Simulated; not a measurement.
# Sr3Co: one candidate structure

Aim: relax Sr3Co from this start, Cu3Au (L1_2) type (Pm-3m, No. 221), and see where it ends.

Program: an electronic-structure code. Level of theory: DFT PBE, scalar-relativistic, plane waves, PAW. These are calculated values, not measurements.

## (1) The system as given

The structure is cubic, space group Pm-3m (No. 221). The conventional cell has a = 4.723 Å, b = 4.723 Å, c = 4.723 Å, α = 90.00°, β = 90.00°, γ = 90.00°. Around Sr (site symmetry 4/mmm) lie 8 Sr at 3.34 Å and 4 Co at 3.34 Å. Co (site symmetry m-3m) has 12 Sr at 3.34 Å as nearest neighbours.

Structure file:

```cif
data_structure
_symmetry_space_group_name_H-M 'Pm-3m'
_symmetry_Int_Tables_number 221
_cell_length_a 4.7229
_cell_length_b 4.7229
_cell_length_c 4.7229
_cell_angle_alpha 90.000
_cell_angle_beta 90.000
_cell_angle_gamma 90.000
_cell_volume 105.35
loop_
_atom_site_label
_atom_site_type_symbol
_atom_site_symmetry_multiplicity
_atom_site_Wyckoff_symbol
_atom_site_fract_x
_atom_site_fract_y
_atom_site_fract_z
_atom_site_occupancy
Sr1 Sr 3 c 0.00000 0.50000 0.50000 1
Co1 Co 1 a 0.00000 0.00000 0.00000 1
```

## (2) Probe: one point at the start

File input.yaml:

```yaml
crystal:
  lattice:
    - [4.7228922443, 0.0, 0.0]
    - [0.0, 4.7228922443, 0.0]
    - [0.0, 0.0, 4.7228922443]
  atoms:
    - { symbol: Sr, position: [0.0, 0.5, 0.5] }
    - { symbol: Sr, position: [0.5, 0.0, 0.5] }
    - { symbol: Sr, position: [0.5, 0.5, 0.0] }
    - { symbol: Co, position: [0.0, 0.0, 0.0], spin: 3.0 }
basis:
  ecutwfc: 420
kpoints:
  mp_grid: { grid: [4, 4, 4] }
hamiltonian:
  xc: pbe
scf:
  occupations: { method: gaussian, width: 0.1 }
  lower_state_search: "off"
output:
  forces: true
  stress: true
  eigenvalues: true
  populations: true
magnetization:
  spin_polarized: true
```

Command:

```bash
dft run input.yaml --threads 1 --pin off --max-ram 2560MiB --backend cpu --events-out ev --progress --plain --runs-dir out
```

Log, shortened:

```text
Warning: RAYON_NUM_THREADS=1 ignored (pool sized by the plan → 1); use --threads N
[...]
Pseudopotentials: kind: paw
Pseudopotential: Sr, paw, valence charge 10, recommended cutoff 420 eV (normal), Sr.paw
Pseudopotential: Co, paw, valence charge 17, recommended cutoff 420 eV (normal), Co.paw
Functional definition: PBE
[...]
Crystal: 4 atoms, lattice volume = 105.347 Å³
Basis set: ecut = 420 eV, 2103 PW (Γ), exchange–correlation on 64×64×64 points (8 copies of the dense FFT grid, shifted against one another)
Bands: 30, of which v1, the nominal top of the filled ones, is band 24 counted from 1 (23 counted from 0)
Symmetry: 48 space group operations
Space group: Pm-3m (ITA 221), of the structure as read, at distance tolerance 4.7e-5 Å
Magnetic group: BNS 221.92 (UNI 1594), of the structure as read, at distance tolerance 4.7e-5 Å
k-points: 10 of 64
[...]
WARN: the starting moments were not kept: the SCF closed with an absolute magnetisation of 2.1e-5 μB, where they sum to 3 μB in size (1 site). That is at most 0.1 of that sum. Measured as dr2_m measures the in/out step, that magnetisation stands 3.2e-10 eV from none, at or under the [...]
Free energy (F): -15755.534188 eV
[...]
E sigma→0 (E₀):  -15755.528840 eV
Entropy (-TS):   -0.010697 eV (-2.674 meV/atom)
Fermi energy:    10.630040 eV
[...]
--- Forces (eV/Å), atoms counted from 1 ---
  atom   1  Sr     0.00000000     0.00000000     0.00000000
  atom   2  Sr     0.00000000    -0.00000000     0.00000000
  atom   3  Sr    -0.00000000     0.00000000     0.00000000
  atom   4  Co    -0.00000000     0.00000000     0.00000000
[...]
--- Stress (GPa, compression-positive) ---
        8.087434      -0.000000       0.000000
       -0.000000       8.087434       0.000000
        0.000000       0.000000       8.087434
  P = ⅓ Tr σ = 8.0874 GPa (80.874 kbar)
--- Band table (eV; the first three rows and the last of 20) ---
[...]
--- Löwdin populations: 4 sites ---
  site symbol       q [e]    m [muB]
     0     Sr      8.9956     0.0000
     1     Sr      8.9956     0.0000
     2     Sr      8.9956     0.0000
     3     Co     17.7420    -0.0000
  spilling = 0.048326 (of n_electrons = 47.000000)
```

Run time: 8 s. Hardware: 1 thread of Arm Neoverse V2, shared host; peak memory 0.36 GiB.

By site:

```csv
atom,Löwdin electrons
Sr1,9.00
Sr2,9.00
Sr3,9.00
Co4,17.74
```

The Löwdin counts miss 2.27 of the 47 electrons, which the atomic orbitals do not span, so they are no charges.

The probe gives pressure 8.1 GPa, largest force 0.00 eV/Å, gap on this mesh none (metal). With stress or forces this large, a rough relaxation on a coarse mesh goes ahead of the careful one.

[end of part 1 of 3]
